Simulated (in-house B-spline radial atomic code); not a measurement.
**Sm¹⁶⁺: binding energies from hole states**

How much more does a second hole in Sm¹⁶⁺ cost because of the first?

Method: Dirac-Hartree-Fock, average of configuration, Fermi nucleus, basis-set limit. Code: in-house B-spline radial atomic code version 1.

## (1) What is computed

```
element       : samarium (Z = 62)
charge        : +16
electrons     : 46
configuration : [Kr] 4d10
Hamiltonian   : Dirac-Coulomb
nucleus       : Fermi, rms radius 5.082 fm
```

The outer shells:

[Kr] 4d10
```
[Kr] core
4d [↑↓][↑↓][↑↓][↑↓][↑↓]
```

The run's settings:

```ini
Z = 62
electrons = 46.0
configuration = [Kr] 4d10
hamiltonian = dirac
method = hf
spin_polarised = False
nucleus = fermi
rms_radius = 5.0819
mass_number = 152
atomic_mass = 151.919738646
speed_of_light = 137.035999084
```

The reference is known from an earlier run: -10350.447057 hartree in all. Up to eight levels, counted from the top:

```csv
orbital,occupation,energy (eV),<r> (bohr)
3p3/2,4,-1809.41,0.2558
3d3/2,4,-1494.81,0.2277
3d5/2,6,-1468.04,0.2316
4s1/2,2,-709.90,0.5645
4p1/2,2,-635.93,0.5742
4p3/2,4,-605.97,0.5971
4d3/2,4,-480.90,0.6182
4d5/2,6,-475.18,0.6260
```

Single holes known from earlier runs (ΔSCF): 1s 47398.5 eV, 2s 8136.67 eV, 2p3/2 7103.63 eV, 3s 2107.74 eV, 4p1/2 633.99 eV, 4p3/2 604.22 eV.

## (2) The 1s and 3s holes

Settings: those of step 1 with these lines changed.

```diff
@@ -1,4 +1,4 @@
 Z = 62
-electrons = 46.0
-configuration = [Kr] 4d10
+electrons = 44.0
+configuration = 1s1 2s2 2p6 3s1 3p6 3d10 4s2 4p6 4d10
 hamiltonian = dirac
```

The program writes no log. Results of the run, from its result record (rounded, main fields):

```text
{
  "status": "converged",
  "scf [iteration, energy, orbital gradient]": [
    [1, -8473.2373052, 24.5],
    [2, -8522.94316071, 3.71],
    [3, -8526.84908709, 0.866],
    [4, -8527.37368579, 0.254],
    [5, -8527.44663139, 0.0895],
    [6, -8527.45274267, 0.0512],
    [7, -8527.4526577, 0.00517],
    [8, -8527.45274341, 0.000973],
    [9, -8527.45274346, 0.000867],
    [10, -8527.45274346, 2.92e-05],
    [11, -8527.45274346, 1.37e-05],
    [12, -8527.45274346, 5.04e-06],
    [13, -8527.45274346, 1.13e-06],
    [14, -8527.45274346, 1.28e-07]
  ],
  "energy [hartree]": {"total": -8527.45274346, "kinetic": 9176.44474942, "nuclear": -20551.2477464, "coulomb": 3017.36409284, "exact_exchange": -170.013839331},
  "breit [hartree]": {"gaunt": 5.139975, "retardation": -0.7007091, "frequency_dependence": -0.06995576},
  "qed [hartree]": {"self_energy": 4.2415, "uehling": -0.6463205, "wichmann_kroll": 0.01937352},
  "recoil [hartree]": 0.02113068,
  "total_with_corrections [hartree]": -8519.44774911,
  "orbitals [hartree, bohr; first row names the columns]": [
    ["name", "occ", "eps", "<r>"],
    ["1s1/2", 1.0, -1775.8702, 0.023441],
    ["2s1/2", 2.0, -313.13409, 0.095386],
    ["2p1/2", 2.0, -299.88938, 0.079413],
    ["2p3/2", 4.0, -276.39453, 0.086011],
    ["3s1/2", 1.0, -93.816327, 0.24867],
    ["3p1/2", 2.0, -77.708121, 0.23735],
    ["3p3/2", 4.0, -72.755146, 0.2496],
    ["3d3/2", 4.0, -61.42627, 0.22085],
    ["3d5/2", 6.0, -60.341051, 0.2247],
    ["4s1/2", 2.0, -29.613384, 0.54451],
    ["4p1/2", 2.0, -26.971079, 0.55003],
    ["4p3/2", 4.0, -25.73053, 0.57189],
    ["4d3/2", 4.0, -20.999416, 0.58403],
    ["4d5/2", 6.0, -20.752323, 0.59134]
  ],
  "sum_r [bohr^k]": {"-1": 331.4775, "1": 15.03121, "2": 7.940327},
  "energy_minus_base [hartree]": 1822.99431,
  "energy_minus_base_with_corrections [hartree]": 1815.6892
}
```

It took 0.72 s on 1 thread, shared host.

energy_minus_base is the energy less that of the reference run.

## (3) The 2s and 2p3/2 holes

In configurations, a minus sign after the shell means j = l − 1/2 and a plus sign j = l + 1/2; the count of electrons follows.

Settings: those of step 2 with these lines changed.

```diff
@@ -2,3 +2,3 @@
 electrons = 44.0
-configuration = 1s1 2s2 2p6 3s1 3p6 3d10 4s2 4p6 4d10
+configuration = 1s2 2s1 2p-2 2p+3 3s2 3p6 3d10 4s2 4p6 4d10
 hamiltonian = dirac
```

Main fields:

```text
{
  "status": "converged",
  "scf [iteration, energy, orbital gradient]": [
    [1, -9726.62778192, 2.29],
    [2, -9778.67758744, 0.943],
    [3, -9783.17504, 0.316],
    [4, -9783.74791979, 0.104],
    [5, -9783.82537026, 0.0374],
    [6, -9783.8321015, 0.00094],
    [7, -9783.83210771, 4.5e-05],
    [8, -9783.83210773, 1.43e-06],
    [9, -9783.83210773, 8.7e-08]
  ],
  "energy [hartree]": {"total": -9783.83210773, "kinetic": 10603.7539556, "nuclear": -23239.3999347, "coulomb": 3042.2619872, "exact_exchange": -190.44811591},
  "breit [hartree]": {"gaunt": 9.21206, "retardation": -0.9422304, "frequency_dependence": -0.1128185},
  "qed [hartree]": {"self_energy": 6.81926, "uehling": -1.075334, "wichmann_kroll": 0.03224124},
  "recoil [hartree]": 0.02378273,
  "total_with_corrections [hartree]": -9769.875147,
  "orbitals [hartree, bohr; first row names the columns]": [
    ["name", "occ", "eps", "<r>"],
    ["1s1/2", 2.0, -1764.6371, 0.022725],
    ["2s1/2", 1.0, -313.88366, 0.095921],
    ["2p1/2", 2.0, -299.25159, 0.079876],
    ["2p3/2", 3.0, -276.56511, 0.086843],
    ["3s1/2", 2.0, -84.457093, 0.24801],
    ["3p1/2", 2.0, -78.219051, 0.23691],
    ["3p3/2", 4.0, -73.233004, 0.24863],
    ["3d3/2", 4.0, -62.384214, 0.21875],
    ["3d5/2", 6.0, -61.177877, 0.22284],
    ["4s1/2", 2.0, -29.649097, 0.54477],
    ["4p1/2", 2.0, -26.977638, 0.54965],
    ["4p3/2", 4.0, -25.740907, 0.57143],
    ["4d3/2", 4.0, -21.11619, 0.58076],
    ["4d5/2", 6.0, -20.848597, 0.58853]
  ],
  "sum_r [bohr^k]": {"-1": 374.8385, "1": 15.0668, "2": 7.933898},
  "energy_minus_base [hartree]": 566.614949,
  "energy_minus_base_with_corrections [hartree]": 565.261801
}
```

Wall time 0.52 s (1 thread, shared host).

## (4) The 1s and 4p1/2 holes

Settings: those of step 3 with these lines changed.

```diff
@@ -2,3 +2,3 @@
 electrons = 44.0
-configuration = 1s2 2s1 2p-2 2p+3 3s2 3p6 3d10 4s2 4p6 4d10
+configuration = 1s1 2s2 2p6 3s2 3p6 3d10 4s2 4p-1 4p+4 4d10
 hamiltonian = dirac
```

Main fields:

```text
{
  "status": "converged",
  "scf [iteration, energy, orbital gradient]": [
    [1, -8536.08014796, 2.04],
    [2, -8579.23160121, 0.749],
    [3, -8582.85306297, 0.252],
    [4, -8583.31116133, 0.0821],
    [5, -8583.37247889, 0.0308],
    [6, -8583.37795021, 0.000783],
    [7, -8583.3779548, 4.89e-05],
    [8, -8583.37795482, 1.4e-06],
    [9, -8583.37795482, 7.62e-08]
  ],
  "energy [hartree]": {"total": -8583.37795482, "kinetic": 9242.7726167, "nuclear": -20709.2919618, "coulomb": 3057.30150086, "exact_exchange": -174.160110569},
  "breit [hartree]": {"gaunt": 5.20401, "retardation": -0.7016931, "frequency_dependence": -0.07427732},
  "qed [hartree]": {"self_energy": 4.337613, "uehling": -0.6590989, "wichmann_kroll": 0.01974796},
  "recoil [hartree]": 0.02141241,
  "total_with_corrections [hartree]": -8575.23023996,
  "orbitals [hartree, bohr; first row names the columns]": [
    ["name", "occ", "eps", "<r>"],
    ["1s1/2", 1.0, -1783.1739, 0.022675],
    ["2s1/2", 2.0, -311.69669, 0.095277],
    ["2p1/2", 2.0, -298.24208, 0.079459],
    ["2p3/2", 4.0, -274.81276, 0.08605],
    ["3s1/2", 2.0, -83.29739, 0.24939],
    ["3p1/2", 2.0, -76.852309, 0.2387],
    ["3p3/2", 4.0, -72.013229, 0.25062],
    ["3d3/2", 4.0, -60.328805, 0.22224],
    ["3d5/2", 6.0, -59.276287, 0.22614],
    ["4s1/2", 2.0, -29.252702, 0.54914],
    ["4p1/2", 1.0, -26.751139, 0.5541],
    ["4p3/2", 4.0, -25.453338, 0.57668],
    ["4d3/2", 4.0, -20.622581, 0.59163],
    ["4d5/2", 6.0, -20.508102, 0.59799]
  ],
  "sum_r [bohr^k]": {"-1": 334.0267, "1": 14.85434, "2": 7.81421},
  "energy_minus_base [hartree]": 1767.0691,
  "energy_minus_base_with_corrections [hartree]": 1759.90671
}
```

It took 0.55 s on 1 thread, shared host.

Radial density 4πr²n(r) and radial functions P(r) = rR(r):

```csv
r (bohr),4πr²n,1s1/2,4p3/2
0.00173,5.179,1.9050,0.0047
0.00252,9.183,2.5374,0.0095
0.00366,15.51,3.2985,0.0189
0.00531,24.54,4.1507,0.0370
0.00772,35.56,4.9924,0.0710
0.0112,45.49,5.6100,0.1312
0.0163,50.43,5.7207,0.2310
0.0237,51.64,5.0604,0.3749
0.0344,62.56,3.6534,0.5352
0.0500,92.31,1.9650,0.6169
0.0726,110.0,0.7008,0.4443
0.105,90.47,0.1471,-0.0956
0.153,89.33,0.0152,-0.7641
0.223,90.31,-0.0018,-0.7735
0.323,43.34,-0.0021,0.2911
0.470,39.41,0.0003,1.4349
0.683,28.42,0.0008,1.3112
0.992,4.595,0.0003,0.4766
1.44,0.1155,0.0000,0.0591
2.09,0.0002261,0.0000,0.0017
```

Clear maxima of the radial density (full grid of the record): 0.073, 0.18, 0.57 bohr.

X-ray form factor of the spherical density:

```csv
sinθ/λ (1/Å),f (electrons)
0,44.000
0.1,43.430
0.2,41.795
0.3,39.297
0.4,36.226
0.6,29.586
0.8,23.820
1,19.672
1.4,14.951
1.8,11.849
2.5,7.401
4,3.794
6,2.081
```

## (5) The 4p3/2 and 4p1/2 holes

Settings: those of step 4 with these lines changed.

```diff
@@ -2,3 +2,3 @@
 electrons = 44.0
-configuration = 1s1 2s2 2p6 3s2 3p6 3d10 4s2 4p-1 4p+4 4d10
+configuration = 1s2 2s2 2p6 3s2 3p6 3d10 4s2 4p-1 4p+3 4d10
 hamiltonian = dirac
```

Main fields:

```text
{
  "status": "converged",
  "scf [iteration, energy, orbital gradient]": [
    [1, -10269.5269985, 2.01],
    [2, -10300.9539215, 0.596],
    [3, -10303.2750407, 0.199],
    [4, -10303.5711961, 0.065],
    [5, -10303.6114398, 0.0243],
    [6, -10303.6149603, 0.000996],
    [7, -10303.6149664, 1.36e-05],
    [8, -10303.6149664, 6.63e-07],
    [9, -10303.6149664, 6.72e-08]
  ],
  "energy [hartree]": {"total": -10303.6149664, "kinetic": 11176.770005, "nuclear": -24516.763368, "coulomb": 3250.3747796, "exact_exchange": -213.996382985},
  "breit [hartree]": {"gaunt": 10.3209, "retardation": -1.079135, "frequency_dependence": -0.1328698},
  "qed [hartree]": {"self_energy": 7.224869, "uehling": -1.131639, "wichmann_kroll": 0.03390512},
  "recoil [hartree]": 0.02438554,
  "total_with_corrections [hartree]": -10288.354551,
  "orbitals [hartree, bohr; first row names the columns]": [
    ["name", "occ", "eps", "<r>"],
    ["1s1/2", 2.0, -1747.9299, 0.022737],
    ["2s1/2", 2.0, -303.62885, 0.096391],
    ["2p1/2", 2.0, -287.96176, 0.080826],
    ["2p3/2", 4.0, -265.75698, 0.087403],
    ["3s1/2", 2.0, -81.084721, 0.25306],
    ["3p1/2", 2.0, -74.29829, 0.24342],
    ["3p3/2", 4.0, -69.714443, 0.25569],
    ["3d3/2", 4.0, -58.202316, 0.22715],
    ["3d5/2", 6.0, -57.223312, 0.231],
    ["4s1/2", 2.0, -28.604876, 0.55758],
    ["4p1/2", 1.0, -26.144829, 0.56472],
    ["4p3/2", 3.0, -24.943988, 0.58674],
    ["4d3/2", 4.0, -20.216414, 0.60351],
    ["4d5/2", 6.0, -20.05709, 0.61005]
  ],
  "sum_r [bohr^k]": {"-1": 395.4417, "1": 14.57429, "2": 7.726668},
  "energy_minus_base [hartree]": 46.8320905,
  "energy_minus_base_with_corrections [hartree]": 46.7823967
}
```

Wall time 0.49 s (1 thread, shared host).

## (6) The 1s and 1s holes

Settings: those of step 5 with these lines changed.

```diff
@@ -2,3 +2,3 @@
 electrons = 44.0
-configuration = 1s2 2s2 2p6 3s2 3p6 3d10 4s2 4p-1 4p+3 4d10
+configuration = 2s2 2p6 3s2 3p6 3d10 4s2 4p6 4d10
 hamiltonian = dirac
```

Main fields:

```text
{
  "status": "converged",
  "scf [iteration, energy, orbital gradient]": [
    [1, -6764.89308944, 2.36],
    [2, -6823.55518279, 0.854],
    [3, -6828.85494363, 0.286],
    [4, -6829.52024102, 0.0971],
    [5, -6829.60849264, 0.0318],
    [6, -6829.61642144, 0.000726],
    [7, -6829.61642517, 5.2e-05],
    [8, -6829.61642519, 1.59e-06],
    [9, -6829.61642519, 1.23e-07]
  ],
  "energy [hartree]": {"total": -6829.61642519, "kinetic": 7271.56067521, "nuclear": -16865.7520844, "coulomb": 2940.44264868, "exact_exchange": -175.867664656},
  "breit [hartree]": {"gaunt": 3.193775, "retardation": -0.2861533, "frequency_dependence": -0.007220188},
  "qed [hartree]": {"self_energy": 1.38098, "uehling": -0.175395, "wichmann_kroll": 0.005264723},
  "recoil [hartree]": 0.01858338,
  "total_with_corrections [hartree]": -6825.48659006,
  "orbitals [hartree, bohr; first row names the columns]": [
    ["name", "occ", "eps", "<r>"],
    ["2s1/2", 2.0, -319.77106, 0.094267],
    ["2p1/2", 2.0, -308.67898, 0.078125],
    ["2p3/2", 4.0, -283.91927, 0.084753],
    ["3s1/2", 2.0, -85.476131, 0.24588],
    ["3p1/2", 2.0, -79.462726, 0.23382],
    ["3p3/2", 4.0, -74.2659, 0.24613],
    ["3d3/2", 4.0, -62.463449, 0.21756],
    ["3d5/2", 6.0, -61.306638, 0.2215],
    ["4s1/2", 2.0, -29.880424, 0.54098],
    ["4p1/2", 2.0, -27.252214, 0.54458],
    ["4p3/2", 4.0, -25.968567, 0.56681],
    ["4d3/2", 4.0, -21.123986, 0.57968],
    ["4d5/2", 6.0, -20.865643, 0.58724]
  ],
  "sum_r [bohr^k]": {"-1": 272.0298, "1": 15.1075, "2": 7.870514},
  "energy_minus_base [hartree]": 3520.83063,
  "energy_minus_base_with_corrections [hartree]": 3509.65036
}
```

Run time: 0.43 s. Hardware: 1 thread, shared host.

## (7) Binding energies

| two holes | ΔSCF (eV) | less the two single holes (eV) |
| --- | --- | --- |
| 1s and 3s | 49606.2 | 99.96 |
| 2s and 2p3/2 | 15418.4 | 178.08 |
| 1s and 4p1/2 | 48084.4 | 51.92 |
| 4p3/2 and 4p1/2 | 1274.37 | 36.16 |
| 1s and 1s | 95806.7 | 1009.69 |

**Reading.** Two holes cost more than the sum of each, because the second electron leaves a more charged ion. The excess runs from 36.2 eV (4p3/2 and 4p1/2) to 1009.7 eV (1s and 1s); it tends to be largest where both holes are compact. Two partly filled shells share a symmetry and can mix in the average, which may lower the energy, in these hole states: 1s and 3s. Values are for the free ion, measured from the vacuum level.
